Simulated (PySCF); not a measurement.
**UB2PLYP/def2-SVP run of C2H3OSi (SMILES [C]#C[SiH2]O)**

Aim: the vertical ionisation energy of C2H3OSi at UB2PLYP/def2-SVP, from 2 runs. 

Program for the calculation: PySCF 2.14.0.

## 1. The molecule

C2H3OSi: 7 atoms, total charge 0, spin state doublet. As SMILES, `[C]#C[SiH2]O`. The shape is that of a PBE0-D4/def2-TZVP optimisation. This is one conformer, not always the lowest.

Bond lengths: C1–C2 1.213 Å, C2–Si3 1.833 Å, Si3–O4 1.638 Å, Si3–H5 1.484 Å, Si3–H6 1.476 Å, O4–H7 0.958 Å. Angles: C1–C2–Si3 178.6°, C2–Si3–O4 111.2°, C2–Si3–H5 106.5°, C2–Si3–H6 109.2°, O4–Si3–H5 112.2°, O4–Si3–H6 106.3°, Si3–O4–H7 118.3°, H5–Si3–H6 111.4°.

## 2. The energy at UB2PLYP/def2-SVP

input.py

```python
from pyscf import gto, dft, mp

molecule = gto.Mole()
molecule.atom = '''
C        0.791900      -2.383800       0.809900
C        0.496100      -1.231800       0.570300
Si       0.076200       0.507700       0.171200
O       -1.162800       0.586900      -0.897700
H        1.315200       1.128900      -0.358000
H       -0.387900       1.188500       1.396200
H       -1.067400       0.135800      -1.737700
'''
molecule.spin = 1
molecule.basis = 'def2-svp'
molecule.verbose = 3
molecule.max_memory = 1860
molecule.charge = 0
molecule.build()

mf = dft.UKS(molecule, xc='0.53*HF + 0.47*B88, 0.73*LYP')
mf.conv_tol = 1e-10
mf.grids.level = 5
mf.kernel()
if not mf.converged:
    mf = mf.newton().run(mf.mo_coeff, mf.mo_occ)

pt = mp.MP2(mf, frozen=8).run()
etot = mf.e_tot + 0.27 * pt.e_corr
print('PT2 part  %.8f' % (0.27 * pt.e_corr))
print('E(%s) = %.9f' % ('B2PLYP', etot))
```

Launch:

```
$ OMP_NUM_THREADS=1 python input.py
```

The log of the run:

```text
WARN: HOMO -0.299325722948907 >= LUMO -0.299325722948905

converged SCF energy = -441.939564449733  <S^2> = 0.82387523  2S+1 = 2.072559
E(UMP2) = -442.556763613243  E_corr = -0.617199163510002
E(SCS-UMP2) = -442.545581295951  E_corr = -0.606016846217432
PT2 part  -0.16664377
E(B2PLYP) = -442.106208224
```

Wall time 42 s (1 thread of Arm Neoverse V1, shared host); peak memory 0.4 GiB.

## 3. The singlet cation at the same level

input.py

```python
from pyscf import gto, dft, mp

system = gto.Mole()
system.atom = '''
C      1.496474    -4.504729     1.530489
C      0.937493    -2.327765     1.077711
Si     0.143997     0.959414     0.323521
O     -2.197374     1.109080    -1.696407
H      2.485368     2.133312    -0.676522
H     -0.733025     2.245939     2.638436
H     -2.017094     0.256625    -3.283777
'''
system.unit = 'bohr'
system.verbose = 3
system.charge = 1
system.basis = 'def2-svp'
system.spin = 0
system.max_memory = 1860
system.build()

mf = dft.RKS(system)
mf.xc = '0.53*HF + 0.47*B88, 0.73*LYP'
mf.grids.level = 5
mf.conv_tol = 1e-10
mf.kernel()
if not mf.converged:
    mf = mf.newton().run(mf.mo_coeff, mf.mo_occ)

pt = mp.MP2(mf, frozen=8).run()
energy = mf.e_tot + 0.27 * pt.e_corr
print('PT2 part  %.8f' % (0.27 * pt.e_corr))
print('E = %.10f Eh' % energy)
```

Launch:

```
$ OMP_NUM_THREADS=1 python input.py
```

The log of the run:

```text
converged SCF energy = -441.447139415488
E(RMP2) = -442.228471688357  E_corr = -0.781332272869069
E(SCS-RMP2) = -442.218460160008  E_corr = -0.771320744520068
PT2 part  -0.21095971
E = -441.6580991292 Eh
```

Wall time 24 s (1 thread of Arm Neoverse V1, shared host); peak memory 0.38 GiB.

## 4. Summary of results

Level: UB2PLYP/def2-SVP, 8 core orbitals frozen.

```
                                                                 quantity          value
                                            doublet C2H3OSi: total energy  -442.10621 Eh
                                doublet C2H3OSi: dipole moment (SCF part)         1.28 D
doublet C2H3OSi: HOMO energy (SCF part's orbitals) (highest over α and β)       -9.32 eV
 doublet C2H3OSi: LUMO energy (SCF part's orbitals) (lowest over α and β)       -2.88 eV
                                                    doublet C2H3OSi: ⟨S²⟩          0.824
                                             singlet cation: total energy  -441.65810 Eh
                        singlet cation: HOMO energy (SCF part's orbitals)      -16.03 eV
                        singlet cation: LUMO energy (SCF part's orbitals)      -13.56 eV
                      singlet cation: HOMO–LUMO gap (SCF part's orbitals)        2.47 eV
                       vertical ionisation energy (to the singlet cation)      12.194 eV
```

In words: The vertical ionisation energy comes to 12.19 eV (1177 kJ/mol). Only the singlet of the ionised species was computed; a triplet could lie lower. Mulliken charges (doublet C2H3OSi) run from -0.45 on O4 to +0.78 on Si3; they depend strongly on the basis.
